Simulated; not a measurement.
**GaH2Cl (SMILES [H][Ga]([H])[Cl]): levels of theory compared**

Aim: a comparison of 6 runs (BLYP/STO-3G, UPBE/STO-3G, UPBE0/STO-3G, revPBE/STO-3G, UMP2/STO-3G, FCI/STO-3G) of GaH2Cl. 

The results are computed with an electronic-structure code.

77 further runs of the same task are left out: 31 that didn't finish, 46 set aside as unsound or not needed.

## 1. Starting point

GaH2Cl has 4 atoms, charge 0, and is taken as a singlet. As SMILES, `[H][Ga]([H])[Cl]`. The H2–Ga1 distance was set to 2.346 Å, away from the relaxed value. At this shape a bond of the SMILES string is far longer than usual.

Bond lengths: Ga1–Cl4 2.069 Å, Ga1–H3 1.564 Å. Angles: H3–Ga1–Cl4 121.1°.

## 2. The energy at BLYP/STO-3G (run 1)

Input file in.yaml:

```yaml
crystal:
  periodic: [false, false, false]
  atoms:
    - {symbol: Ga, position_ang: [-0.724172, 0.093410, -0.006980]}
    - {symbol: H, position_ang: [1.622030, 0.103190, 0.012100]}
    - {symbol: H, position_ang: [-1.457302, 1.475070, -0.025950]}
    - {symbol: Cl, position_ang: [-1.786682, -1.681450, 0.001750]}
basis:
  gaussian: {orbitals: STO-3G}
accuracy: high
hamiltonian: {xc: {name: BLYP}}
```

Started as:

```
$ dft run in.yaml --threads 1 --pin off --max-ram 2610MiB --events-out events.jsonl --progress --plain --runs-dir runs
```

The program printed:

```text
Warning: RAYON_NUM_THREADS=1 ignored (pool sized by the plan → 1); use --threads N
Functional definition: BLYP
  name "BLYP"
  parameter beta = 0.0042
  parameter a = 0.04918
  parameter b = 0.132
  parameter c = 0.2533
  parameter d = 0.349
  exchange = b88_x(beta = beta)
  correlation = lyp_c(a = a, b = b, c = c, d = d)
429 factors; integrals over basis functions are off by at most 8.6e-9 eV
mean field evaluation 1: about -63556.5476 eV, gradient 1.9e2 eV
mean field evaluation 2: about -64047.1874 eV, gradient 7.9e1 eV
mean field evaluation 4: about -63883.1398 eV, gradient 2.8e2 eV
mean field evaluation 8: about -64154.4122 eV, gradient 5.3e1 eV
mean field evaluation 16: about -64175.9335 eV, gradient 2.4e0 eV
mean field evaluation 32: about -64142.1000 eV, gradient 7.5e1 eV
mean field evaluation 64: about -64175.9291 eV, gradient 6.3e-1 eV
mean field -64175.93075385 eV, -2358.4219551958 hartree, gradient 1.2e-8 eV, S^2 0.000000; 7 other end points of the search recorded, 0 dependent functions left out
reference -64175.93079163 eV, -2358.4219565841 hartree; 25, 25 occupied and 4, 4 virtual orbitals, 429 factors
Total energy: -64175.93079163 eV, -2358.4219565841 hartree
```

Run time: 1.2 s. Hardware: 1 thread of AMD EPYC 9R45 (Zen 5), shared host; peak memory 0.12 GiB.

## 3. A single-point energy at UPBE/STO-3G (run 2)

in.yaml: that of step 2 with these lines changed.

```diff
@@ -8,4 +8,9 @@
 basis:
-  gaussian: {orbitals: STO-3G}
+  gaussian:
+    orbitals: STO-3G
+magnetization:
+  spin_polarized: true
+  initial_magnetization: 0
 accuracy: high
-hamiltonian: {xc: {name: BLYP}}
+hamiltonian:
+  xc: {name: PBE}
```

Started as:

```
$ dft run in.yaml --threads 1 --pin off --max-ram 2610MiB --events-out events.jsonl --progress --plain --runs-dir runs
```

The program printed (excerpt; [...] marks lines left out):

```text
Warning: RAYON_NUM_THREADS=1 ignored (pool sized by the plan → 1); use --threads N
Functional definition: PBE
  name "PBE"
[...]
429 factors; integrals over basis functions are off by at most 8.6e-9 eV
[...]
mean field -64164.38212375 eV, -2357.9975508675 hartree, gradient 2.2e-8 eV, S^2 0.333270; 10 other end points of the search recorded, 0 dependent functions left out
reference -64164.38212561 eV, -2357.9975509361 hartree; 25, 25 occupied and 4, 4 virtual orbitals, 429 factors
Total energy: -64164.38212561 eV, -2357.9975509361 hartree
```

Wall time 3.6 s (1 thread of AMD EPYC 9R45 (Zen 5), shared host); peak memory 0.15 GiB.

Runs 3 to 5 aren't shown in full; the table further down has their settings and results.

## 4. A single-point energy at FCI/STO-3G (run 6)

Input file job.yaml:

```yaml
crystal:
  periodic: [false, false, false]
  atoms:
    - {symbol: Ga, position_ang: [-0.724172, 0.093410, -0.006980]}
    - {symbol: H, position_ang: [1.622030, 0.103190, 0.012100]}
    - {symbol: H, position_ang: [-1.457302, 1.475070, -0.025950]}
    - {symbol: Cl, position_ang: [-1.786682, -1.681450, 0.001750]}
basis:
  gaussian:
    orbitals: STO-3G
correlation:
  method: fci
  frozen_orbitals: {Cl: 5, Ga: 9, H: 0}
accuracy: high
```

Started as:

```
$ dft run job.yaml --threads 1 --pin off --max-ram 2610MiB --events-out events.jsonl --progress --plain --runs-dir runs
```

The program printed (excerpt; [...] marks lines left out):

```text
Warning: RAYON_NUM_THREADS=1 ignored (pool sized by the plan → 1); use --threads N
Functional definition: HF
  name "HF"
[...]
429 factors; integrals over basis functions are off by at most 8.6e-9 eV
[...]
mean field -64124.55640458 eV, -2356.5339826830 hartree, gradient 2.4e-8 eV, S^2 0.000000; 0 other end points of the search recorded, 0 dependent functions left out; unrestricted orbitals would lower it
[...]
unrestricted determinant -64126.61487113 eV, -2356.6096299332 hartree, S^2 1.4808
14 core orbitals not correlated: weight in the atoms' cores, before any rotation towards them, 1.000 or more for the frozen orbitals, at most 0.000 for the correlated occupied ones
reference -64124.55640458 eV, -2356.5339826830 hartree; 11, 11 occupied and 4, 4 virtual orbitals, 429 factors
state -64128.75577252 eV, -2356.6883066082 hartree
Total energy: -64128.75577252 eV, -2356.6883066082 hartree
```

Wall time 13 s (1 thread of AMD EPYC 9R45 (Zen 5), shared host); peak memory 0.5 GiB.

## 5. Overview of the runs

```tsv
run	level	frozen core orbitals	energy (Eh)	wall time
1	BLYP/STO-3G	–	-2358.421957	1.2 s
2	UPBE/STO-3G	–	-2357.997551	3.6 s
3	UPBE0/STO-3G	–	-2358.189013	6.9 s
4	revPBE/STO-3G	–	-2358.312760	1.4 s
5	UMP2/STO-3G	14	-2356.661470	1.1 s
6	FCI/STO-3G	14	-2356.688307	13 s
```

## 6. What came out

| quantity | value |
| --- | --- |
| run 6: total energy | -2356.68831 Eh |
| run 6: correlation energy (14 core orbitals frozen) | -154.3 mEh |

What this shows: Against full CI in this basis: UMP2 +26.8 mEh. Totals of different functionals can't be ranked against each other. In runs 1, 2, 3, 4, 5, 6 the basis is minimal, so the values are rough. Spin contamination of the reference: run 5 ⟨S²⟩ = 1.60, run 3 ⟨S²⟩ = 0.57, run 2 ⟨S²⟩ = 0.33. Where it is this large, the reference is a mixture of spin states, and values that rest on it are in doubt. All runs together took 27 s, the longest 13 s.
